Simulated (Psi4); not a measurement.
# H3OSn (SMILES [OH][SnH2]): UHF/def2-TZVP (density fitting, core potential, sweep point 9)

Wanted: the energy of H3OSn. 

Program for the calculation: Psi4 1.11.

**1. The system as given**

The species is H3OSn (5 atoms), typed as a doublet with charge 0. SMILES: `[OH][SnH2]`. Geometry: relaxed at PBE0-D4/def2-TZVP.

Bond lengths: O1–Sn2 1.976 Å, O1–H3 0.960 Å, Sn2–H4 1.735 Å, Sn2–H5 1.722 Å. Angles: O1–Sn2–H4 106.9°, O1–Sn2–H5 101.9°, Sn2–O1–H3 113.3°, H4–Sn2–H5 111.7°.

**2. The energy at UHF/def2-TZVP (density fitting, core potential, sweep point 9)**

The input, h3osn.py:

```python
import psi4

psi4.set_memory(1600000000)
psi4.set_num_threads(1)
psi4.set_output_file('psi4.out', False)

mol = psi4.geometry("""
0 2
O      0.707400    -0.732900     0.861900
Sn     0.104500     0.308800    -0.705500
H      0.368600    -1.631300     0.873200
H     -1.606800     0.061300    -0.845900
H      0.476300     1.920400    -0.224900
symmetry c1
""")

psi4.set_options({
    'basis': 'def2-TZVP',
    'reference': 'uhf',
    'scf_type': 'df',
    'diis': False,
    'scf_initial_accelerator': 'none',
    'maxiter': 80,
})

E, wfn = psi4.energy("scf", return_wfn=True)
print('E =', round(E, 9))
```

On the command line:

```sh
python h3osn.py
```

psi4.out:

```text
Psi4 1.11 release

   => Loading Basis Set <=

    Name: DEF2-TZVP
    Role: ORBITAL
    Keyword: BASIS

    !!!  WARNING: ECP capability is in beta. Please check occupations closely.  !!!

         ---------------------------------------------------------
                                   SCF
                              UHF Reference
                        1 Threads,   1525 MiB Core
         ---------------------------------------------------------

  ==> Geometry <==

    Molecular point group: c1
    Full point group: C1

    Geometry (in Angstrom), charge = 0, multiplicity = 2:

       Center              X                  Y                   Z               Mass
    ------------   -----------------  -----------------  -----------------  -----------------
         O            0.541285527289    -0.917582980265     1.373013088979    15.994914619570
         SN          -0.061614472711     0.124117019735    -0.194386911021   119.902201630000
         H            0.202485527289    -1.815982980265     1.384313088979     1.007825032230
         H           -1.772914472711    -0.123382980265    -0.334786911021     1.007825032230
         H            0.310185527289     1.735717019735     0.286213088979     1.007825032230

  Running in c1 symmetry.

[... 78 lines left out ...]
 WARNING: Atomic UHF is not converging! Try casting from a smaller basis or call Rob at CCMST.
[... 10 lines left out ...]
                           Total Energy        Delta E     RMS |[F,P]|
[... 1 line left out ...]
   @DF-UHF iter SAD:  -287.90991562769381   -2.87910e+02   0.00000e+00
   @DF-UHF iter   1:  -289.79909511058895   -1.88918e+00   6.58989e-03
   @DF-UHF iter   2:  -289.88856963071225   -8.94745e-02   4.89948e-03
[... 1 line left out ...]
   @DF-UHF iter  37:  -289.96839579198610   -1.43098e-09   8.41085e-07
  Energy and wave function converged.
[... 3 lines left out ...]
   @Spin Contamination Metric:   6.586250478E-03
   @S^2 Expected:                7.500000000E-01
   @S^2 Observed:                7.565862505E-01
   @S   Expected:                5.000000000E-01
   @S   Observed:                5.000000000E-01
[... 39 lines left out ...]
    Final Occupation by Irrep:
              A
    DOCC [    16 ]
    SOCC [     1 ]
    NA   [    17 ]
    NB   [    16 ]

  @DF-UHF Final Energy:  -289.96839579198610

   => Energetics <=

    Nuclear Repulsion Energy =             73.0235384253560653
    One-Electron Energy =                -627.2394338926269484
    Two-Electron Energy =                 264.2474996752848142
    Total Energy =                       -289.9683957919860973

  UHF NO Occupations:
  HONO-2 :   15  A 1.9993070
  HONO-1 :   16  A 1.9982564
  HONO-0 :   17  A 1.0000000
  LUNO+0 :   18  A 0.0017436
  LUNO+1 :   19  A 0.0006930
  LUNO+2 :   20  A 0.0005860
  LUNO+3 :   21  A 0.0001122

Computation Completed

Properties will be evaluated at   0.000000,   0.000000,   0.000000 [a0]

Properties computed using the SCF density matrix

 Multipole Moments:

 ------------------------------------------------------------------------------------
     Multipole            Electronic (a.u.)      Nuclear  (a.u.)        Total (a.u.)
 ------------------------------------------------------------------------------------

 L = 1.  Multiply by 2.5417464519 to convert [e a0] to [Debye]
 Dipole X            :         -3.5761959            3.2399778           -0.3362181
 Dipole Y            :          8.8890077           -9.0966471           -0.2076394
 Dipole Z            :        -15.9404766           15.1996945           -0.7407821
 Magnitude           :                                                    0.8395921

 ------------------------------------------------------------------------------------

	total time  =          1 seconds =       0.02 minutes
```

On the terminal:

```text
E = -289.968395792
```

It took 2.2 s on 1 thread of Intel Xeon 6975P-C (Granite Rapids), shared host; peak memory 0.2 GiB.

**3. Results**

At UHF/def2-TZVP (density fitting, core potential, sweep point 9):

| quantity | value |
| --- | --- |
| total energy | -289.96840 Eh |
| dipole moment | 2.13 D |
| HOMO energy (highest over α and β) | -8.93 eV |
| LUMO energy (lowest over α and β) | 0.26 eV |
| ⟨S²⟩ | 0.757 |
